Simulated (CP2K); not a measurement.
**GeS (SMILES [S+]#[Ge-]): MP2/aug-cc-pVTZ**

What is the energy change on altering one bond length of GeS at MP2/aug-cc-pVTZ? 

The results are computed with CP2K 2026.2.

## 1. The molecule

GeS: 2 atoms, total charge 0, spin state singlet. As SMILES, `[S+]#[Ge-]`. Geometry: the measured bond length.

Bond lengths: S1–Ge2 2.012 Å.

## 2. The energy at MP2/aug-cc-pVTZ

Input file molecule.xyz:

```xyz
2

S      0.000000     0.000000     0.000000
Ge     0.000000     0.000000     2.012086
```

Input file job.inp:

```
&GLOBAL
 PROJECT_NAME job
 RUN_TYPE ENERGY
 PRINT_LEVEL MEDIUM
&END GLOBAL

&FORCE_EVAL
 METHOD Quickstep
 &DFT
  BASIS_SET_FILE_NAME ./aug_cc_pvtz.basis
  POTENTIAL_FILE_NAME POTENTIAL
  &QS
   METHOD GAPW
   EPS_DEFAULT 1.0E-10
  &END QS
  &MGRID
   CUTOFF 280
   REL_CUTOFF 50
   NGRIDS 4
  &END MGRID
  &POISSON
   PERIODIC NONE
   POISSON_SOLVER WAVELET
  &END POISSON
  &SCF
   SCF_GUESS ATOMIC
   EPS_SCF 1.0E-07
   MAX_SCF 100
   ADDED_MOS 10
   &DIAGONALIZATION
    ALGORITHM STANDARD
   &END DIAGONALIZATION
   &MIXING
    METHOD DIRECT_P_MIXING
    ALPHA 0.4
   &END MIXING
  &END SCF
  &XC
   &XC_FUNCTIONAL NONE
   &END XC_FUNCTIONAL
   &HF
    FRACTION 1
    &SCREENING
     EPS_SCHWARZ 1.0E-10
    &END SCREENING
    &MEMORY
     MAX_MEMORY 1050
    &END MEMORY
   &END HF
   &WF_CORRELATION
    &MP2
     METHOD DIRECT_CANONICAL
    &END MP2
    MEMORY 900
   &END WF_CORRELATION
  &END XC
  &PRINT
   &MOMENTS
    PERIODIC F
    REFERENCE COM
    MAX_MOMENT 1
   &END MOMENTS
   &MO ON
    ENERGIES T
    OCCUPATION_NUMBERS T
    NDIGITS 6
    &EACH
     QS_SCF 0
    &END EACH
    ADD_LAST NUMERIC
   &END MO
   &LOWDIN ON
   &END LOWDIN
   &HIRSHFELD OFF
   &END HIRSHFELD
  &END PRINT
 &END DFT
 &SUBSYS
  &CELL
   ABC 13.6 13.6 13.6
   PERIODIC NONE
  &END CELL
  &TOPOLOGY
   COORD_FILE_NAME molecule.xyz
   COORD_FILE_FORMAT XYZ
   &CENTER_COORDINATES
   &END CENTER_COORDINATES
  &END TOPOLOGY
  &KIND S
   BASIS_SET aug-cc-pVTZ
   POTENTIAL ALL
   LEBEDEV_GRID 194
   RADIAL_GRID 100
  &END KIND
  &KIND Ge
   BASIS_SET aug-cc-pVTZ
   POTENTIAL ALL
   LEBEDEV_GRID 194
   RADIAL_GRID 100
  &END KIND
 &END SUBSYS
&END FORCE_EVAL
```

Started as:

```console
$ OMP_NUM_THREADS=1 cp2k.psmp -i job.inp -o job.out
```

The log of the run:

```text
CP2K| version string:                                       CP2K version 2026.2
[...]
 GLOBAL| Method name                                                        CP2K
[...]
 GLOBAL| Run type                                                         ENERGY
[...]
 DFT| Spin restricted Kohn-Sham (RKS) calculation                            RKS
 DFT| Multiplicity                                                             1
[...]
 DFT| Charge                                                                   0
[...]
 QS| Method:                                                                GAPW
[...]
 QS| Density cutoff [a.u.]:                                                140.0
[...]
 QS| Relative density cutoff [a.u.]:                                        25.0
[...]
                             - Atoms:                                          2
[...]
                             - Spherical basis functions:                    109
[...]
 Number of electrons:                                                         48
[...]
     1 P_Mix/Diag. 0.40E+00  191.2     0.80964697     -2472.9748908236 -2.47E+03
[...]
    18 DIIS/Diag.  0.75E-07    1.8     0.00000005     -2472.9897854221  9.09E-13
  *** SCF run converged in    18 steps ***
[...]
  Overlap energy of the core charge distribution:               0.00000367346782
  Self energy of the core charge distribution:               -706.87880097412017
  Core Hamiltonian energy:                                  -1933.33025515361146
  Hartree energy:                                              88.83124453062115
  Exchange-correlation energy:                                  0.00000000000000
  Hartree-Fock Exchange energy:                              -102.53960249209403
[...]
                     Mulliken Population Analysis
 #  Atom  Element  Kind  Atomic population                           Net charge
       1     S        1         16.309489                             -0.309489
       2     Ge       2         31.690511                              0.309489
 # Total charge                             48.000000                 -0.000000
[...]
  Dipole moment [Debye]
    X= -0.5040115E-08 Y= -0.5040115E-08 Z=  0.2786864E+01  Total=      2.7868637
[...]
 ENERGY| Total FORCE_EVAL ( QS ) energy [hartree]          -2473.428643438036488
[...]
```

It took 6.3 min on 1 thread of Arm Neoverse V1, shared host; peak memory 1.2 GiB.

## 3. The distorted shape at the same level

Input file job.inp:

```
&GLOBAL
  PROJECT_NAME job
  RUN_TYPE ENERGY
  PRINT_LEVEL MEDIUM
&END GLOBAL

&FORCE_EVAL
  METHOD QUICKSTEP
  &DFT
    BASIS_SET_FILE_NAME ./aug_cc_pvtz.basis
    POTENTIAL_FILE_NAME POTENTIAL
    ! Quickstep
    &QS
      METHOD GAPW
      EPS_DEFAULT 1.0E-10
    &END QS
    &MGRID
      CUTOFF 280
      REL_CUTOFF 50
      NGRIDS 4
    &END MGRID
    &POISSON
      PERIODIC NONE
      POISSON_SOLVER WAVELET
    &END POISSON
    &SCF
      SCF_GUESS ATOMIC
      EPS_SCF 1.0E-07
      MAX_SCF 80
      ADDED_MOS 10
      &DIAGONALIZATION
        ALGORITHM STANDARD
      &END DIAGONALIZATION
      &MIXING
        METHOD DIRECT_P_MIXING
        ALPHA 0.4
      &END MIXING
    &END SCF
    &XC
      &XC_FUNCTIONAL NONE
      &END XC_FUNCTIONAL
      &HF
        FRACTION 1
        &SCREENING
          EPS_SCHWARZ 1.0E-10
        &END SCREENING
        &MEMORY
          MAX_MEMORY 1050
        &END MEMORY
      &END HF
      &WF_CORRELATION
        &MP2
          METHOD DIRECT_CANONICAL
        &END MP2
        MEMORY 900
      &END WF_CORRELATION
    &END XC
    ! extra output
    &PRINT
      &MOMENTS
        PERIODIC F
        REFERENCE COM
        MAX_MOMENT 1
      &END MOMENTS
      &MO ON
        ENERGIES T
        OCCUPATION_NUMBERS T
        NDIGITS 6
        &EACH
          QS_SCF 0
        &END EACH
        ADD_LAST NUMERIC
      &END MO
      &LOWDIN ON
      &END LOWDIN
      &HIRSHFELD OFF
      &END HIRSHFELD
    &END PRINT
  &END DFT
  &SUBSYS
    &CELL
      ABC 14.6 14.6 14.6
      PERIODIC NONE
    &END CELL
    &COORD
      S      0.000000     0.000000    -1.006014
      Ge     0.000000     0.000000     2.012086
    &END COORD
    &TOPOLOGY
      &CENTER_COORDINATES
      &END CENTER_COORDINATES
    &END TOPOLOGY
    &KIND S
      BASIS_SET aug-cc-pVTZ
      POTENTIAL ALL
      LEBEDEV_GRID 194
      RADIAL_GRID 100
    &END KIND
    &KIND Ge
      BASIS_SET aug-cc-pVTZ
      POTENTIAL ALL
      LEBEDEV_GRID 194
      RADIAL_GRID 100
    &END KIND
  &END SUBSYS
&END FORCE_EVAL
```

Started as:

```console
$ OMP_NUM_THREADS=1 cp2k.psmp job.inp > job.out
```

The log of the run:

```text
CP2K| version string:                                       CP2K version 2026.2
[...]
 GLOBAL| Method name                                                        CP2K
[...]
 GLOBAL| Run type                                                         ENERGY
[...]
 DFT| Spin restricted Kohn-Sham (RKS) calculation                            RKS
 DFT| Multiplicity                                                             1
[...]
 DFT| Charge                                                                   0
[...]
 QS| Method:                                                                GAPW
[...]
 QS| Density cutoff [a.u.]:                                                140.0
[...]
 QS| Relative density cutoff [a.u.]:                                        25.0
[...]
                             - Atoms:                                          2
[...]
                             - Spherical basis functions:                    109
[...]
 Number of electrons:                                                         48
[...]
     1 P_Mix/Diag. 0.40E+00  181.0     0.56371072     -2472.3788032882 -2.47E+03
[...]
    24 DIIS/Diag.  0.40E-07    2.1     0.00000006     -2472.8117902353  5.91E-12
  *** SCF run converged in    24 steps ***
[...]
  Overlap energy of the core charge distribution:               0.00000000000001
  Self energy of the core charge distribution:               -706.87880097412017
  Core Hamiltonian energy:                                  -1933.57998379077026
  Hartree energy:                                              89.20319118420188
  Exchange-correlation energy:                                  0.00000000000000
  Hartree-Fock Exchange energy:                              -102.35391075526108
[...]
                     Mulliken Population Analysis
 #  Atom  Element  Kind  Atomic population                           Net charge
       1     S        1         16.533362                             -0.533362
       2     Ge       2         31.466638                              0.533362
 # Total charge                             48.000000                 -0.000000
[...]
  Dipole moment [Debye]
    X= -0.5813709E-08 Y= -0.5813709E-08 Z=  0.6890991E+01  Total=      6.8909907
[...]
 ENERGY| Total FORCE_EVAL ( QS ) energy [hartree]          -2473.233448600883094
[...]
```

Run time: 6.2 min. Hardware: 1 thread of Arm Neoverse V1, shared host; peak memory 1.3 GiB.

## 4. Summary of results

Level: MP2/aug-cc-pVTZ.

| quantity | value |
| --- | --- |
| first shape: total energy | -2473.42864 Eh |
| first shape: dipole moment (of the density that the program reports) | 2.79 D |
| first shape: HOMO energy (Hartree–Fock orbitals) | -10.27 eV |
| first shape: LUMO energy (Hartree–Fock orbitals) | 0.25 eV |
| first shape: HOMO–LUMO gap (Hartree–Fock orbitals) | 10.52 eV |
| first shape: correlation energy | -438.9 mEh |
| distorted shape: total energy | -2473.23345 Eh |
| distorted shape: dipole moment (of the density that the program reports) | 6.89 D |
| distorted shape: HOMO energy (Hartree–Fock orbitals) | -8.46 eV |
| distorted shape: LUMO energy (Hartree–Fock orbitals) | -1.41 eV |
| distorted shape: HOMO–LUMO gap (Hartree–Fock orbitals) | 7.05 eV |
| distorted shape: correlation energy | -421.7 mEh |
| energy change with the S1–Ge2 bond stretched from 2.012 to 3.018 Å | 5.312 eV |

With the S1–Ge2 bond stretched from 2.012 to 3.018 Å the energy rises by 5.31 eV (512 kJ/mol). The first shape isn't relaxed at this level, so the change isn't measured from a minimum. A restricted reference can't describe the breaking bond well at this length.
